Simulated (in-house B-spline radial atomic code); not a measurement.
# Hf: a test of the knot spacing (logarithmic), part 2 of 2

How far can the knot spacing (logarithmic) be changed before the Hf run goes wrong?

Calculated with an in-house B-spline radial atomic code; non-relativistic BP86, spin-polarised. How far can the knot spacing (logarithmic) be changed before the Hf run goes wrong? Earlier steps stand in the parts before.

### Step 7. Knot spacing (logarithmic) 0.75

Settings of the run:

```ini
Z = 72
electrons = 72.0
configuration = [Xe] 4f14 5d2 6s2
hamiltonian = nr
method = b88,p86
spin_polarised = True
knot_spacing = 0.75
spline_order = 8
gauss_points = 12
box_radius = 50
max_iterations = 70
damping = 0.5
damped_steps = 3
diis_vectors = 10
tolerance = 1e-08
start = Thomas-Fermi
```

From the record:

```text
{
  "status": "converged",
  "scf [iteration, energy, orbital gradient]": [
    [1, -14292.734582, 2.38],
    [2, -14290.7028275, 1.28],
    [3, -14295.4831522, 0.34],
    [4, -14295.806471, 0.113],
    [5, -14295.7364823, 0.188],
    [6, -14295.8474032, 0.0095],
    [7, -14295.8476802, 0.000113],
    [8, -14295.8476803, 1.48e-05],
    [9, -14295.8476803, 8.82e-06],
    [10, -14295.8476803, 5.58e-07]
  ],
  "energy [hartree]": {"total": -14295.8476803, "kinetic": 14543.5966663, "nuclear": -34286.3811666, "coulomb": 5742.41157878, "xc": -295.474758804},
  "orbitals [hartree, bohr; first row names the columns]": [
    ["name", "occ", "eps", "<r>"],
    ["1s up", 1.0, -2208.5005, 0.021253],
    ["1s down", 1.0, -2208.5006, 0.021253],
    ["2s up", 1.0, -360.29487, 0.089007],
    ["2s down", 1.0, -360.29165, 0.089007],
    ["2p up", 3.0, -344.71225, 0.075456],
    ["2p down", 3.0, -344.70984, 0.075456],
    ["3s up", 1.0, -80.058902, 0.23622],
    ["3s down", 1.0, -80.057658, 0.23622],
    ["3p up", 3.0, -74.154814, 0.22104],
    ["3p down", 3.0, -74.15362, 0.22103],
    ["3d up", 5.0, -61.502722, 0.19192],
    ["3d down", 5.0, -61.500681, 0.19192],
    ["4s up", 1.0, -14.515531, 0.5966],
    ["4s down", 1.0, -14.513031, 0.59661],
    ["4p up", 3.0, -12.578791, 0.57464],
    ["4p down", 3.0, -12.576242, 0.57465],
    ["4d up", 5.0, -8.0938065, 0.56118],
    ["4d down", 5.0, -8.090875, 0.56116],
    ["5s up", 1.0, -1.772152, 1.4389],
    ["5s down", 1.0, -1.7310863, 1.4375],
    ["5p up", 3.0, -1.2227893, 1.4925],
    ["5p down", 3.0, -1.1805072, 1.4902],
    ["4f up", 7.0, -1.5488432, 0.60711],
    ["4f down", 7.0, -1.5437864, 0.60556],
    ["5d up", 2.0, -0.23058682, 2.1019],
    ["6s up", 1.0, -0.15862009, 4.0153],
    ["6s down", 1.0, -0.14266036, 4.199]
  ],
  "sum_r [bohr^k]": {"-1": 476.1997, "1": 47.37485, "2": 86.39604},
  "energy_minus_base [hartree]": 30.8998301
}
```

Run time: 0.14 s. Hardware: 1 thread, shared host.

### Step 8. Knot spacing (logarithmic) 1

Changes to the settings of step 7:

```diff
@@ -6,3 +6,3 @@
 spin_polarised = True
-knot_spacing = 0.75
+knot_spacing = 1.0
 spline_order = 8
```

From the record:

```text
{
  "status": "converged",
  "scf [iteration, energy, orbital gradient]": [
    [1, -14251.8199094, 2.34],
    [2, -14253.5183824, 1.21],
    [3, -14255.5457151, 0.0947],
    [4, -14255.5598275, 0.0294],
    [5, -14255.5605481, 0.00417],
    [6, -14255.5606561, 0.00172],
    [7, -14255.5606929, 0.000822],
    [8, -14255.5606947, 5.88e-05],
    [9, -14255.5606947, 1.76e-06],
    [10, -14255.5606947, 1.43e-07]
  ],
  "energy [hartree]": {"total": -14255.5606947, "kinetic": 13712.9799894, "nuclear": -33263.8030686, "coulomb": 5581.29728097, "xc": -286.034896471},
  "orbitals [hartree, bohr; first row names the columns]": [
    ["name", "occ", "eps", "<r>"],
    ["1s up", 1.0, -2209.9234, 0.022283],
    ["1s down", 1.0, -2209.9233, 0.022283],
    ["2s up", 1.0, -367.76527, 0.089536],
    ["2s down", 1.0, -367.76289, 0.089536],
    ["2p up", 3.0, -352.72614, 0.077565],
    ["2p down", 3.0, -352.72424, 0.077565],
    ["3s up", 1.0, -82.324716, 0.24295],
    ["3s down", 1.0, -82.323832, 0.24295],
    ["3p up", 3.0, -76.79818, 0.23739],
    ["3p down", 3.0, -76.797291, 0.23739],
    ["3d up", 5.0, -64.474989, 0.20891],
    ["3d down", 5.0, -64.473563, 0.20891],
    ["4s up", 1.0, -14.813833, 0.61071],
    ["4s down", 1.0, -14.811603, 0.61073],
    ["4p up", 3.0, -12.775504, 0.60923],
    ["4p down", 3.0, -12.773226, 0.60925],
    ["4d up", 5.0, -8.0898075, 0.59155],
    ["4d down", 5.0, -8.0873191, 0.59152],
    ["5s up", 1.0, -1.8586364, 1.3716],
    ["5s down", 1.0, -1.8189259, 1.3698],
    ["5p up", 3.0, -1.271333, 1.4413],
    ["5p down", 3.0, -1.229964, 1.4387],
    ["4f up", 7.0, -1.5242376, 0.59326],
    ["4f down", 7.0, -1.5196552, 0.59159],
    ["5d up", 2.0, -0.22060226, 2.1227],
    ["6s up", 1.0, -0.17140884, 3.8457],
    ["6s down", 1.0, -0.15286011, 4.0218]
  ],
  "sum_r [bohr^k]": {"-1": 461.9973, "1": 47.26889, "2": 86.23141},
  "energy_minus_base [hartree]": 71.1868157
}
```

Run time: 0.13 s. Hardware: 1 thread, shared host.

### Step 9. Knot spacing (logarithmic) 1.4

Changes to the settings of step 8:

```diff
@@ -6,3 +6,3 @@
 spin_polarised = True
-knot_spacing = 1.0
+knot_spacing = 1.4
 spline_order = 8
```

From the record:

```text
{
  "status": "converged",
  "warnings": ["3s up reaches the box edge", "3s down reaches the box edge", "4s up reaches the box edge", "4s down reaches the box edge", "4d up reaches the box edge", "4d down reaches the box edge"],
  "scf [iteration, energy, orbital gradient]": [
    [1, -13176.8153522, 5.28],
    [2, -13211.7158616, 1.69],
    [3, -13213.7735434, 0.681],
    [4, -13214.2291343, 0.263],
    [5, -13214.3172598, 0.0701],
    [6, -13214.3242796, 0.000868],
    [7, -13214.3242852, 8.65e-05],
    [8, -13214.3242853, 8.84e-06],
    [9, -13214.3242853, 1.27e-06],
    [10, -13214.3242853, 2.27e-07]
  ],
  "energy [hartree]": {"total": -13214.3242853, "kinetic": 15982.5510638, "nuclear": -33930.7015301, "coulomb": 5009.14520292, "xc": -275.319021985},
  "orbitals [hartree, bohr; first row names the columns]": [
    ["name", "occ", "eps", "<r>"],
    ["1s up", 1.0, -2097.4596, 0.02729],
    ["1s down", 1.0, -2097.4587, 0.02729],
    ["2s up", 1.0, -246.14168, 0.22669],
    ["2s down", 1.0, -246.13819, 0.22669],
    ["2p up", 3.0, -341.19207, 0.081046],
    ["2p down", 3.0, -341.18875, 0.081046],
    ["3s up", 1.0, -31.473464, 0.76054],
    ["3s down", 1.0, -31.467617, 0.76052],
    ["3p up", 3.0, -69.051666, 0.24707],
    ["3p down", 3.0, -69.049379, 0.24707],
    ["3d up", 5.0, -76.346292, 0.23979],
    ["3d down", 5.0, -76.343475, 0.23979],
    ["4s up", 1.0, -4.1413968, 1.5104],
    ["4s down", 1.0, -4.0784134, 1.5124],
    ["4p up", 3.0, -11.291211, 0.70441],
    ["4p down", 3.0, -11.281404, 0.70431],
    ["4d up", 5.0, -12.060168, 0.74415],
    ["4d down", 5.0, -12.054139, 0.74438],
    ["5s up", 1.0, -0.59595916, 2.8106],
    ["5s down", 1.0, -0.58873809, 2.8184],
    ["5p up", 3.0, -1.5458755, 1.654],
    ["5p down", 3.0, -1.4898874, 1.664],
    ["4f up", 7.0, -7.4741216, 0.61705],
    ["4f down", 7.0, -7.4694553, 0.61722],
    ["5d up", 2.0, -1.3185842, 1.5846],
    ["6s up", 1.0, -0.10310491, 6.4048],
    ["6s down", 1.0, -0.10165424, 6.4448]
  ],
  "sum_r [bohr^k]": {"-1": 471.2597, "1": 61.32896, "2": 182.4924},
  "energy_minus_base [hartree]": 1112.42323
}
```

It took 0.13 s on 1 thread, shared host.

It converged, but the warnings show orbitals that are unbound or carry amplitude at the edge of the box (from a small box or a coarse basis), so the numbers can't be trusted as the atom's.

### Step 10. Knot spacing (logarithmic) 2

Changes to the settings of step 9:

```diff
@@ -6,3 +6,3 @@
 spin_polarised = True
-knot_spacing = 1.4
+knot_spacing = 2.0
 spline_order = 8
```

From the record:

```text
{
  "status": "converged",
  "warnings": ["3p up reaches the box edge", "3p down reaches the box edge", "3d up reaches the box edge", "3d down reaches the box edge", "4s up reaches the box edge", "4s down reaches the box edge", "4p up reaches the box edge", "4p down reaches the box edge", "4d up reaches the box edge", "4d down reaches the box edge", "5s up reaches the box edge", "5s down reaches the box edge", "5p up reaches the box edge", "5p down reaches the box edge", "5d up reaches the box edge"],
  "scf [iteration, energy, orbital gradient]": [
    [1, -12208.8486348, 9.83],
    [2, -12372.9077361, 2.99],
    [3, -12376.5568225, 1.39],
    [4, -12377.5899251, 0.606],
    [5, -12377.8817884, 0.117],
    [6, -12377.8909371, 0.000572],
    [7, -12377.8909436, 6.86e-05],
    [8, -12377.8909436, 3.56e-06],
    [9, -12377.8909436, 4.36e-07]
  ],
  "energy [hartree]": {"total": -12377.8909436, "kinetic": 14311.2373209, "nuclear": -30475.7277438, "coulomb": 4017.21382396, "xc": -230.614344685},
  "orbitals [hartree, bohr; first row names the columns]": [
    ["name", "occ", "eps", "<r>"],
    ["1s up", 1.0, -2066.5147, 0.023215],
    ["1s down", 1.0, -2066.5146, 0.023215],
    ["2s up", 1.0, -282.64051, 0.12719],
    ["2s down", 1.0, -282.63969, 0.12719],
    ["2p up", 3.0, -366.26834, 0.14632],
    ["2p down", 3.0, -366.26733, 0.14632],
    ["3s up", 1.0, -49.431794, 0.51609],
    ["3s down", 1.0, -49.430241, 0.51611],
    ["3p up", 3.0, -61.434314, 0.57504],
    ["3p down", 3.0, -61.432642, 0.57505],
    ["3d up", 5.0, -64.913805, 0.46559],
    ["3d down", 5.0, -64.912511, 0.46559],
    ["4s up", 1.0, -8.2900217, 1.2268],
    ["4s down", 1.0, -8.2835395, 1.2275],
    ["4p up", 3.0, -9.417852, 1.2593],
    ["4p down", 3.0, -9.4131381, 1.2599],
    ["4d up", 5.0, -8.4962523, 1.1977],
    ["4d down", 5.0, -8.4924186, 1.1982],
    ["5s up", 1.0, -1.2658218, 2.277],
    ["5s down", 1.0, -1.221092, 2.2797],
    ["5p up", 3.0, -1.3063747, 2.239],
    ["5p down", 3.0, -1.2608469, 2.2412],
    ["4f up", 7.0, -17.670739, 0.4332],
    ["4f down", 7.0, -17.669717, 0.43321],
    ["5d up", 2.0, -0.8899906, 2.2173],
    ["6s up", 1.0, -0.15655758, 4.9868],
    ["6s down", 1.0, -0.15646127, 4.9908]
  ],
  "sum_r [bohr^k]": {"-1": 423.274, "1": 70.7833, "2": 203.4791},
  "energy_minus_base [hartree]": 1948.85657
}
```

Run time: 0.11 s. Hardware: 1 thread, shared host.

It converged, but the warnings show orbitals that are unbound or carry amplitude at the edge of the box (from a small box or a coarse basis), so the numbers can't be trusted as the atom's.

### Step 11. What each setting did

This closing draws on all 2 parts.

| run | outcome | iterations | energy less the reference (hartree) |
| --- | --- | --- | --- |
| reference | converged | 10 | 0 |
| knot spacing (logarithmic) 0.1 | converged | 10 | below noise |
| knot spacing (logarithmic) 0.15 | converged | 10 | below noise |
| knot spacing (logarithmic) 0.3 | converged | 10 | +0.000103 |
| knot spacing (logarithmic) 0.4 | converged | 11 | +0.0133 |
| knot spacing (logarithmic) 0.55 | converged | 10 | +2.29 |
| knot spacing (logarithmic) 0.75 | converged | 10 | +30.9 |
| knot spacing (logarithmic) 1 | converged | 10 | +71.2 |
| knot spacing (logarithmic) 1.4 | converged | 10 | +1.11e+03 |
| knot spacing (logarithmic) 2 | converged | 9 | +1.95e+03 |

**Reading.** Of 9 changed inputs, 2 gave the reference energy within 4e-05 hartree and 7 converged to another value. The worst converged miss is +1.95e+03 hartree (knot spacing (logarithmic) 2): knots so far apart cannot follow the orbitals.
